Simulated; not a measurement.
# MoSe: a scan of the volume

The task, for MoSe: follow the energy without spin against volume.

Method: DFT r2SCAN+U, scalar-relativistic, plane waves, PAW.

### Step 1. The starting structure

Symmetry: F-43m, No. 216, cubic system. Conventional cell: a = 6.222 Å, b = 6.222 Å, c = 6.222 Å, α = 90.00°, β = 90.00°, γ = 90.00°. Around Mo (site symmetry -43m) lie 4 Se at 2.69 Å. Se (site symmetry -43m) is surrounded by 4 Mo at 2.69 Å.

As a file:

```xyz
2
Lattice="0.0000 3.1108 3.1108 3.1108 0.0000 3.1108 3.1108 3.1108 0.0000" Properties=species:S:1:pos:R:3 pbc="T T T"
Mo    0.0000    0.0000    0.0000
Se    1.5554    1.5554    1.5554
```

It is the result of an earlier relaxation at this level (volume 30.10 Å³/atom; gap on the mesh: none (metal), site moments up to 3.2 μB).

The structure is invented: a known structure type filled with these elements, not a reported compound.

### Step 2. V/V0 = 0.8, start: no spin polarisation

input.yaml reads:

```yaml
crystal:
  lattice:
    - [0.0, 2.88783439, 2.88783439]
    - [2.88783439, 0.0, 2.88783439]
    - [2.88783439, 2.88783439, 0.0]
  atoms:
    - { symbol: Mo, position: [0.0, 0.0, 0.0] }
    - { symbol: Se, position: [0.25, 0.25, 0.25] }
basis:
  ecutwfc: 500
kpoints:
  mp_grid: { grid: [12, 12, 12] }
hamiltonian:
  xc: r2scan
  hubbard: { sites: [{ species: Mo, l: d, u_eff: 4.38 }] }
scf:
  occupations: { method: gaussian, width: 0.1 }
output:
  forces: true
  stress: true
  eigenvalues: true
```

On the command line:

```sh
dft run input.yaml --threads 1 --pin off --max-ram 2560MiB --backend cpu --events-out ev --progress --plain --runs-dir out
```

The log of the run, cut to the lines that bear on the results:

```text
Warning: RAYON_NUM_THREADS=1 ignored (pool sized by the plan → 1); use --threads N
Mo: projections on atomic orbitals take those of the free atom [Ar 3d10] 4s2 4p6 4d5 5s1, of charge +0.00 (hamiltonian.pseudopotentials.projection_atoms); the dataset's partial waves leave at most 6.0e-6 of an orbital's norm unspanned inside its sphere
Se: projections on atomic orbitals take those of the free atom [Ar] 3d10 4s2 4p4, of charge +0.00 (hamiltonian.pseudopotentials.projection_atoms); the dataset's partial waves leave at most 2.3e-6 of an orbital's norm unspanned inside its sphere
[...]
Pseudopotentials: kind: paw
Pseudopotential: Mo, paw, valence charge 14, recommended cutoff 500 eV (meta_gga), Mo.paw
Pseudopotential: Se, paw, valence charge 16, recommended cutoff 500 eV (meta_gga), Se.paw
Functional definition: r2SCAN
[...]
Crystal: 2 atoms, lattice volume = 48.167 Å³
Basis set: ecut = 500 eV, 1243 PW (Γ), exchange–correlation on 120×120×120 points (64 copies of the dense FFT grid, shifted against one another)
Bands: 19, of which v1, the nominal top of the filled ones, is band 15 counted from 1 (14 counted from 0)
Symmetry: 24 space group operations
Space group: F-43m (ITA 216), of the structure as read, at distance tolerance 3.6e-5 Å
k-points: 72 of 1728 (time reversal used)
[...]
SCF iter   1: F=—  HF=-10439.250499 eV  |F-HF|=—  |Δ(HF+E_count)|=         —  Δρ=3.80e-2  dr2=5.19e-1  dr2_τ=3.14e-2  ethr=1.72e-3  ⟨swp⟩=1.0  Hψ=8096  notcnv=0
[...]
SCF iter  11: F=-10440.727300 eV  HF=-10440.727300 eV  |F-HF|=8.81e-9  |Δ(HF+E_count)|=   1.11e-6  Δρ=8.08e-6  dr2=5.15e-8  dr2_τ=1.36e-9  ethr=3.33e-10  ⟨swp⟩=3.0  Hψ=5584  notcnv=0
[...]
SCF converged after 11 iterations
Free energy (F): -10440.727300 eV
[...]
E sigma→0 (E₀):  -10440.727300 eV
Fermi energy:    10.384809 eV
[...]
--- Forces (eV/Å), atoms counted from 1 ---
  atom   1  Mo     0.00000000    -0.00000000    -0.00000000
  atom   2  Se    -0.00000000     0.00000000     0.00000000
[...]
--- Stress (GPa, compression-positive) ---
        8.210065       0.000000       0.000000
       -0.000000       8.210065      -0.000000
        0.000000      -0.000000       8.210065
  P = ⅓ Tr σ = 8.2101 GPa (82.101 kbar)
--- Band table (eV; the first three rows and the last of 72) ---
  k-point 0: bands = ["-51.5590", "-38.0347", "-38.0347", "-38.0347", "-38.0251", "-38.0251", "-24.9786", "-24.9786", "-24.9786", "-3.9446", "6.7563", "6.7563", "6.7563", "8.3782", "8.3782", "12.3789", "15.9781", "15.9781", "15.9781"]
[...]
Occupation matrices written to <dir>
```

Wall time 9.3 s (1 thread of Intel Xeon 6975P-C (Granite Rapids), shared host); peak memory 0.62 GiB.

Result: -5220.3637 eV/atom at zero smearing, pressure 8.21 GPa and a gap of 0.74 eV on the mesh.

### Step 3. V/V0 = 0.86, start: no spin polarisation

input.yaml: that of step 2 with these lines changed.

```diff
@@ -2,5 +2,5 @@
   lattice:
-    - [0.0, 2.88783439, 2.88783439]
-    - [2.88783439, 0.0, 2.88783439]
-    - [2.88783439, 2.88783439, 0.0]
+    - [0.0, 2.9582969925, 2.9582969925]
+    - [2.9582969925, 0.0, 2.9582969925]
+    - [2.9582969925, 2.9582969925, 0.0]
   atoms:
@@ -21 +21,5 @@
   eigenvalues: true
+  write_density: true
+  write_potential: true
+  elf: true
+  volumetric_format: npy
```

On the command line:

```sh
dft run input.yaml --threads 1 --pin off --max-ram 2560MiB --backend cpu --events-out ev --progress --plain --runs-dir out
```

The log of the run, cut to the lines that bear on the results:

```text
[...]
SCF converged after 11 iterations
Free energy (F): -10440.845784 eV
[...]
E sigma→0 (E₀):  -10440.845784 eV
Fermi energy:    9.433986 eV
[...]
--- Forces (eV/Å), atoms counted from 1 ---
  atom   1  Mo     0.00000000    -0.00000000    -0.00000000
  atom   2  Se    -0.00000000     0.00000000    -0.00000000
[...]
--- Stress (GPa, compression-positive) ---
        2.589515       0.000000       0.000000
        0.000000       2.589515      -0.000000
        0.000000      -0.000000       2.589515
  P = ⅓ Tr σ = 2.5895 GPa (25.895 kbar)
--- Band table (eV; the first three rows and the last of 72) ---
  k-point 0: bands = ["-52.7564", "-38.9350", "-38.9350", "-38.9350", "-38.9274", "-38.9274", "-26.1479", "-26.1479", "-26.1479", "-4.6510", "6.0275", "6.0275", "6.0275", "7.2829", "7.2829", "11.1460", "14.6201", "14.6201", "14.6201"]
[...]
Occupation matrices written to <dir>
```

Wall time 12 s (1 thread of Intel Xeon 6975P-C (Granite Rapids), shared host); peak memory 0.62 GiB.

The maps below are laid out on this run's own conventional cell (a, b, c = 5.917, 5.917, 5.917 Å).

Density in a lattice plane of the grid's cell (edges 5.92 and 5.92 Å, at 0.000 of the third edge), which holds Mo.

Ten even steps from ' ' (0.01 e/Å³) to '@' (6.50 e/Å³):
```
@@%%**--..                              ..--**%%
##++::..                                  ..::++
::....                                      ....
                                                
                                                
                                                
                    ....::....                  
                  ..::++##++::..                
                ..--**%%@@%%**--..              
                ..==%%@@@@@@%%==..              
                ..--**%%@@%%**--..              
                  ..::++##++::..                
                    ....::....                  
                                                
                                                
                                                
::....                                      ....
##++::..                                  ..::++
@@%%**--..                              ..--**%%
@@@@%%==..                              ..==%%@@
```
Columns run along the first of these edges and rows up along the second, over one cell in 24 and 20 even steps from the bottom left corner. Atoms in the plane (fractional): Mo at (0.00, 0.00), Mo at (0.50, 0.50).

ELF in the same plane.

Values, 12 rows by 12 columns:
```
0.81 0.61 0.34 0.28 0.12 0.03 0.02 0.03 0.12 0.28 0.34 0.60
0.81 0.34 0.17 0.37 0.26 0.12 0.11 0.12 0.26 0.37 0.17 0.34
0.47 0.28 0.37 0.51 0.37 0.28 0.47 0.28 0.37 0.51 0.37 0.28
0.11 0.12 0.26 0.37 0.17 0.34 0.82 0.34 0.17 0.37 0.26 0.12
0.02 0.03 0.12 0.28 0.34 0.61 0.81 0.60 0.34 0.28 0.12 0.03
0.01 0.02 0.11 0.47 0.81 0.81 0.23 0.81 0.82 0.47 0.11 0.02
0.02 0.03 0.12 0.28 0.34 0.60 0.81 0.61 0.34 0.28 0.12 0.03
0.11 0.12 0.26 0.37 0.17 0.34 0.81 0.34 0.17 0.37 0.26 0.12
0.47 0.28 0.37 0.51 0.37 0.28 0.47 0.28 0.37 0.51 0.37 0.28
0.82 0.34 0.17 0.37 0.26 0.12 0.11 0.12 0.26 0.37 0.17 0.34
0.81 0.60 0.34 0.28 0.12 0.03 0.02 0.03 0.12 0.28 0.34 0.61
0.23 0.81 0.82 0.47 0.11 0.02 0.01 0.02 0.11 0.47 0.81 0.81
```
Columns run along the first of these edges and rows up along the second, over one cell in 12 and 12 even steps from the bottom left corner. Atoms in the plane (fractional): Mo at (0.00, 0.00), Mo at (0.50, 0.50).

Both are smooth fields of the valence electrons: close to the nuclei they are not physical.

Outside the cores ELF peaks at 0.84 on the Se–Mo line, 0.9 Å from Se.

Read-out: -5220.4229 eV/atom at zero smearing, pressure 2.59 GPa and a gap of 1.10 eV on the mesh.

### Step 4. V/V0 = 0.92, start: no spin polarisation

input.yaml reads:

```yaml
crystal:
  lattice:
    - [0.0, 3.0255539217, 3.0255539217]
    - [3.0255539217, 0.0, 3.0255539217]
    - [3.0255539217, 3.0255539217, 0.0]
  atoms:
    - { symbol: Mo, position: [0.0, 0.0, 0.0] }
    - { symbol: Se, position: [0.25, 0.25, 0.25] }
basis:
  ecutwfc: 500
kpoints:
  mp_grid: { grid: [12, 12, 12] }
hamiltonian:
  xc: r2scan
  hubbard: { sites: [{ species: Mo, l: d, u_eff: 4.38 }] }
scf:
  occupations: { method: gaussian, width: 0.1 }
output:
  forces: true
  stress: true
  eigenvalues: true
```

On the command line:

```sh
dft run input.yaml --threads 1 --pin off --max-ram 2560MiB --backend cpu --events-out ev --progress --plain --runs-dir out
```

The log of the run, cut to the lines that bear on the results:

```text
Warning: RAYON_NUM_THREADS=1 ignored (pool sized by the plan → 1); use --threads N
Mo: projections on atomic orbitals take those of the free atom [Ar 3d10] 4s2 4p6 4d5 5s1, of charge +0.00 (hamiltonian.pseudopotentials.projection_atoms); the dataset's partial waves leave at most 6.0e-6 of an orbital's norm unspanned inside its sphere
Se: projections on atomic orbitals take those of the free atom [Ar] 3d10 4s2 4p4, of charge +0.00 (hamiltonian.pseudopotentials.projection_atoms); the dataset's partial waves leave at most 2.3e-6 of an orbital's norm unspanned inside its sphere
[...]
Pseudopotentials: kind: paw
Pseudopotential: Mo, paw, valence charge 14, recommended cutoff 500 eV (meta_gga), Mo.paw
Pseudopotential: Se, paw, valence charge 16, recommended cutoff 500 eV (meta_gga), Se.paw
Functional definition: r2SCAN
[...]
Crystal: 2 atoms, lattice volume = 55.392 Å³
[...]
SCF iter  12: F=-10440.855640 eV  HF=-10440.855640 eV  |F-HF|=9.82e-11  |Δ(HF+E_count)|=   1.24e-8  Δρ=7.54e-7  dr2=2.90e-10  dr2_τ=2.06e-11  ethr=8.32e-11  ⟨swp⟩=2.0  Hψ=4401  notcnv=0
[...]
SCF converged after 12 iterations
Free energy (F): -10440.855640 eV
[...]
E sigma→0 (E₀):  -10440.855640 eV
Fermi energy:    8.583109 eV
[...]
--- Forces (eV/Å), atoms counted from 1 ---
  atom   1  Mo     0.00000000    -0.00000000     0.00000000
  atom   2  Se    -0.00000000     0.00000000     0.00000000
[...]
--- Stress (GPa, compression-positive) ---
       -1.491048       0.000000       0.000000
       -0.000000      -1.491048      -0.000000
        0.000000      -0.000000      -1.491048
  P = ⅓ Tr σ = -1.4910 GPa (-14.910 kbar)
--- Band table (eV; the first three rows and the last of 72) ---
  k-point 0: bands = ["-53.8173", "-39.7326", "-39.7326", "-39.7326", "-39.7266", "-39.7266", "-27.1860", "-27.1860", "-27.1860", "-5.2709", "5.3814", "5.3814", "5.3814", "6.3188", "6.3188", "10.0635", "13.4082", "13.4082", "13.4082"]
[...]
Occupation matrices written to <dir>
```

Wall time 11 s (1 thread of Intel Xeon 6975P-C (Granite Rapids), shared host); peak memory 0.65 GiB.

Result: -5220.4278 eV/atom at zero smearing, pressure -1.49 GPa and a gap of 1.42 eV on the mesh.

### Step 5. V/V0 = 0.96, start: no spin polarisation

input.yaml: that of step 4 with these lines changed.

```diff
@@ -2,5 +2,5 @@
   lattice:
-    - [0.0, 3.0255539217, 3.0255539217]
-    - [3.0255539217, 0.0, 3.0255539217]
-    - [3.0255539217, 3.0255539217, 0.0]
+    - [0.0, 3.0687819609, 3.0687819609]
+    - [3.0687819609, 0.0, 3.0687819609]
+    - [3.0687819609, 3.0687819609, 0.0]
   atoms:
```

On the command line:

```sh
dft run input.yaml --threads 1 --pin off --max-ram 2560MiB --backend cpu --events-out ev --progress --plain --runs-dir out
```

The log of the run, cut to the lines that bear on the results:

```text
Warning: RAYON_NUM_THREADS=1 ignored (pool sized by the plan → 1); use --threads N
Mo: projections on atomic orbitals take those of the free atom [Ar 3d10] 4s2 4p6 4d5 5s1, of charge +0.00 (hamiltonian.pseudopotentials.projection_atoms); the dataset's partial waves leave at most 6.0e-6 of an orbital's norm unspanned inside its sphere
Se: projections on atomic orbitals take those of the free atom [Ar] 3d10 4s2 4p4, of charge +0.00 (hamiltonian.pseudopotentials.projection_atoms); the dataset's partial waves leave at most 2.3e-6 of an orbital's norm unspanned inside its sphere
[...]
Pseudopotentials: kind: paw
Pseudopotential: Mo, paw, valence charge 14, recommended cutoff 500 eV (meta_gga), Mo.paw
Pseudopotential: Se, paw, valence charge 16, recommended cutoff 500 eV (meta_gga), Se.paw
Functional definition: r2SCAN
[...]
Crystal: 2 atoms, lattice volume = 57.800 Å³
[...]
SCF iter  10: F=-10440.817205 eV  HF=-10440.817204 eV  |F-HF|=2.40e-8  |Δ(HF+E_count)|=   1.61e-7  Δρ=6.01e-6  dr2=1.71e-8  dr2_τ=1.32e-9  ethr=3.33e-10  ⟨swp⟩=3.0  Hψ=5593  notcnv=0
[...]
SCF converged after 10 iterations
Free energy (F): -10440.817205 eV
[...]
E sigma→0 (E₀):  -10440.817205 eV
Fermi energy:    8.065416 eV
[...]
--- Forces (eV/Å), atoms counted from 1 ---
  atom   1  Mo     0.00000000     0.00000000    -0.00000000
  atom   2  Se    -0.00000000     0.00000000    -0.00000000
[...]
--- Stress (GPa, compression-positive) ---
       -3.544588       0.000000       0.000000
       -0.000000      -3.544588      -0.000000
        0.000000      -0.000000      -3.544588
  P = ⅓ Tr σ = -3.5446 GPa (-35.446 kbar)
--- Band table (eV; the first three rows and the last of 72) ---
  k-point 0: bands = ["-54.4594", "-40.2139", "-40.2139", "-40.2139", "-40.2087", "-40.2087", "-27.8155", "-27.8155", "-27.8155", "-5.6435", "4.9912", "4.9912", "4.9912", "5.7359", "5.7359", "9.4128", "12.6728", "12.6728", "12.6728"]
[...]
Occupation matrices written to <dir>
```

Run time: 10 s. Hardware: 1 thread of Intel Xeon 6975P-C (Granite Rapids), shared host; peak memory 0.63 GiB.

Result: -5220.4086 eV/atom at zero smearing, pressure -3.54 GPa and a gap of 1.61 eV on the mesh.

### Step 6. V/V0 = 1.04, start: no spin polarisation

input.yaml: that of step 5 with these lines changed.

```diff
@@ -2,5 +2,5 @@
   lattice:
-    - [0.0, 3.0687819609, 3.0687819609]
-    - [3.0687819609, 0.0, 3.0687819609]
-    - [3.0687819609, 3.0687819609, 0.0]
+    - [0.0, 3.1517619007, 3.1517619007]
+    - [3.1517619007, 0.0, 3.1517619007]
+    - [3.1517619007, 3.1517619007, 0.0]
   atoms:
```

On the command line:

```sh
dft run input.yaml --threads 1 --pin off --max-ram 2560MiB --backend cpu --events-out ev --progress --plain --runs-dir out
```

The log of the run, cut to the lines that bear on the results:

```text
Warning: RAYON_NUM_THREADS=1 ignored (pool sized by the plan → 1); use --threads N
Mo: projections on atomic orbitals take those of the free atom [Ar 3d10] 4s2 4p6 4d5 5s1, of charge +0.00 (hamiltonian.pseudopotentials.projection_atoms); the dataset's partial waves leave at most 6.0e-6 of an orbital's norm unspanned inside its sphere
Se: projections on atomic orbitals take those of the free atom [Ar] 3d10 4s2 4p4, of charge +0.00 (hamiltonian.pseudopotentials.projection_atoms); the dataset's partial waves leave at most 2.3e-6 of an orbital's norm unspanned inside its sphere
[...]
Pseudopotentials: kind: paw
Pseudopotential: Mo, paw, valence charge 14, recommended cutoff 500 eV (meta_gga), Mo.paw
Pseudopotential: Se, paw, valence charge 16, recommended cutoff 500 eV (meta_gga), Se.paw
Functional definition: r2SCAN
[...]
Crystal: 2 atoms, lattice volume = 62.617 Å³
[...]
SCF iter  12: F=-10440.663092 eV  HF=-10440.663092 eV  |F-HF|=2.70e-8  |Δ(HF+E_count)|=   8.09e-7  Δρ=6.76e-6  dr2=3.42e-8  dr2_τ=2.79e-9  ethr=3.33e-10  ⟨swp⟩=4.0  Hψ=7161  notcnv=0
[...]
SCF converged after 12 iterations
Free energy (F): -10440.663092 eV
[...]
E sigma→0 (E₀):  -10440.663092 eV
Fermi energy:    7.132538 eV
[...]
--- Forces (eV/Å), atoms counted from 1 ---
  atom   1  Mo     0.00000000    -0.00000000     0.00000000
  atom   2  Se    -0.00000000     0.00000000     0.00000000
[...]
--- Stress (GPa, compression-positive) ---
       -6.480193       0.000000       0.000000
       -0.000000      -6.480193      -0.000000
        0.000000      -0.000000      -6.480193
  P = ⅓ Tr σ = -6.4802 GPa (-64.802 kbar)
--- Band table (eV; the first three rows and the last of 72) ---
  k-point 0: bands = ["-55.6123", "-41.0711", "-41.0711", "-41.0711", "-41.0671", "-41.0671", "-28.9480", "-28.9480", "-28.9480", "-6.3070", "4.2938", "4.2938", "4.2938", "4.6901", "4.6901", "8.2550", "11.3527", "11.3527", "11.3527"]
[...]
Occupation matrices written to <dir>
```

It took 13 s on 1 thread of Intel Xeon 6975P-C (Granite Rapids), shared host; peak memory 0.73 GiB.

Read-out: -5220.3315 eV/atom at zero smearing, pressure -6.48 GPa and a gap of 1.94 eV on the mesh.

### Step 7. V/V0 = 1.1, start: no spin polarisation

input.yaml: that of step 6 with these lines changed.

```diff
@@ -2,5 +2,5 @@
   lattice:
-    - [0.0, 3.1517619007, 3.1517619007]
-    - [3.1517619007, 0.0, 3.1517619007]
-    - [3.1517619007, 3.1517619007, 0.0]
+    - [0.0, 3.2112430941, 3.2112430941]
+    - [3.2112430941, 0.0, 3.2112430941]
+    - [3.2112430941, 3.2112430941, 0.0]
   atoms:
```

On the command line:

```sh
dft run input.yaml --threads 1 --pin off --max-ram 2560MiB --backend cpu --events-out ev --progress --plain --runs-dir out
```

The log of the run, cut to the lines that bear on the results:

```text
Warning: RAYON_NUM_THREADS=1 ignored (pool sized by the plan → 1); use --threads N
Mo: projections on atomic orbitals take those of the free atom [Ar 3d10] 4s2 4p6 4d5 5s1, of charge +0.00 (hamiltonian.pseudopotentials.projection_atoms); the dataset's partial waves leave at most 6.0e-6 of an orbital's norm unspanned inside its sphere
Se: projections on atomic orbitals take those of the free atom [Ar] 3d10 4s2 4p4, of charge +0.00 (hamiltonian.pseudopotentials.projection_atoms); the dataset's partial waves leave at most 2.3e-6 of an orbital's norm unspanned inside its sphere
[...]
Pseudopotentials: kind: paw
Pseudopotential: Mo, paw, valence charge 14, recommended cutoff 500 eV (meta_gga), Mo.paw
Pseudopotential: Se, paw, valence charge 16, recommended cutoff 500 eV (meta_gga), Se.paw
Functional definition: r2SCAN
[...]
Crystal: 2 atoms, lattice volume = 66.229 Å³
[...]
SCF iter  13: F=-10440.499679 eV  HF=-10440.499679 eV  |F-HF|=7.44e-9  |Δ(HF+E_count)|=   1.50e-7  Δρ=3.18e-6  dr2=1.32e-8  dr2_τ=2.68e-10  ethr=3.33e-10  ⟨swp⟩=5.0  Hψ=5416  notcnv=0
[...]
SCF converged after 13 iterations
Free energy (F): -10440.499679 eV
[...]
E sigma→0 (E₀):  -10440.499679 eV
Fermi energy:    6.469420 eV
[...]
--- Forces (eV/Å), atoms counted from 1 ---
  atom   1  Mo     0.00000000    -0.00000000     0.00000000
  atom   2  Se    -0.00000000     0.00000000    -0.00000000
[...]
--- Stress (GPa, compression-positive) ---
       -7.926183       0.000000       0.000000
        0.000000      -7.926183      -0.000000
        0.000000       0.000000      -7.926183
  P = ⅓ Tr σ = -7.9262 GPa (-79.262 kbar)
--- Band table (eV; the first three rows and the last of 72) ---
  k-point 0: bands = ["-56.3789", "-41.6364", "-41.6364", "-41.6364", "-41.6331", "-41.6331", "-29.7026", "-29.7026", "-29.7026", "-6.7451", "3.8330", "3.8330", "3.8330", "3.9934", "3.9934", "7.4932", "10.4770", "10.4770", "10.4770"]
[...]
Occupation matrices written to <dir>
```

It took 13 s on 1 thread of Intel Xeon 6975P-C (Granite Rapids), shared host; peak memory 0.71 GiB.

Read-out: -5220.2498 eV/atom at zero smearing, pressure -7.93 GPa and a gap of 2.06 eV on the mesh.

### Step 8. V/V0 = 1.18, start: no spin polarisation

input.yaml: that of step 7 with these lines changed.

```diff
@@ -2,5 +2,5 @@
   lattice:
-    - [0.0, 3.2112430941, 3.2112430941]
-    - [3.2112430941, 0.0, 3.2112430941]
-    - [3.2112430941, 3.2112430941, 0.0]
+    - [0.0, 3.287276921, 3.287276921]
+    - [3.287276921, 0.0, 3.287276921]
+    - [3.287276921, 3.287276921, 0.0]
   atoms:
```

On the command line:

```sh
dft run input.yaml --threads 1 --pin off --max-ram 2560MiB --backend cpu --events-out ev --progress --plain --runs-dir out
```

The log of the run, cut to the lines that bear on the results:

```text
[...]
SCF converged after 11 iterations
Free energy (F): -10440.241106 eV
[...]
E sigma→0 (E₀):  -10440.241106 eV
Fermi energy:    5.592775 eV
[...]
--- Forces (eV/Å), atoms counted from 1 ---
  atom   1  Mo     0.00000000    -0.00000000    -0.00000000
  atom   2  Se    -0.00000000     0.00000000     0.00000000
[...]
--- Stress (GPa, compression-positive) ---
       -9.166176       0.000000       0.000000
       -0.000000      -9.166176       0.000000
        0.000000       0.000000      -9.166176
  P = ⅓ Tr σ = -9.1662 GPa (-91.662 kbar)
--- Band table (eV; the first three rows and the last of 72) ---
  k-point 0: bands = ["-57.2937", "-42.3028", "-42.3028", "-42.3028", "-42.3002", "-42.3002", "-30.6048", "-30.6048", "-30.6048", "-7.2638", "3.1602", "3.1602", "3.2877", "3.2877", "3.2877", "6.5948", "9.4369", "9.4369", "9.4369"]
[...]
Occupation matrices written to <dir>
```

It took 13 s on 1 thread of Intel Xeon 6975P-C (Granite Rapids), shared host; peak memory 0.75 GiB.

Result: -5220.1206 eV/atom at zero smearing, pressure -9.17 GPa and a gap of 2.01 eV on the mesh.

### Step 9. The sweep of the volume side by side

The cell is scaled evenly at fixed fractional positions; V0 is the volume of the base cell. Start: no spin polarisation.

```
V/V0  energy above the lowest (meV/atom)  pressure (GPa)
0.80                                64.2             8.2
0.86                                4.93             2.6
0.92                                0.00            -1.5
0.96                                19.2            -3.5
1.00                                52.3            -5.2
1.04                                96.3            -6.5
1.10                                 178            -7.9
1.18                                 307            -9.2
```

### Step 10. Results

```
                                  quantity        value
lowest point, start “no spin polarisation”  V/V0 = 0.92
```

What this shows: For the start “no spin polarisation” the lowest point lies at V/V0 = 0.92. The pressure passes through zero near V/V0 = 0.898, about 27.04 Å³/atom. The base cell is magnetic, so this curve without spin is not the ground state's.
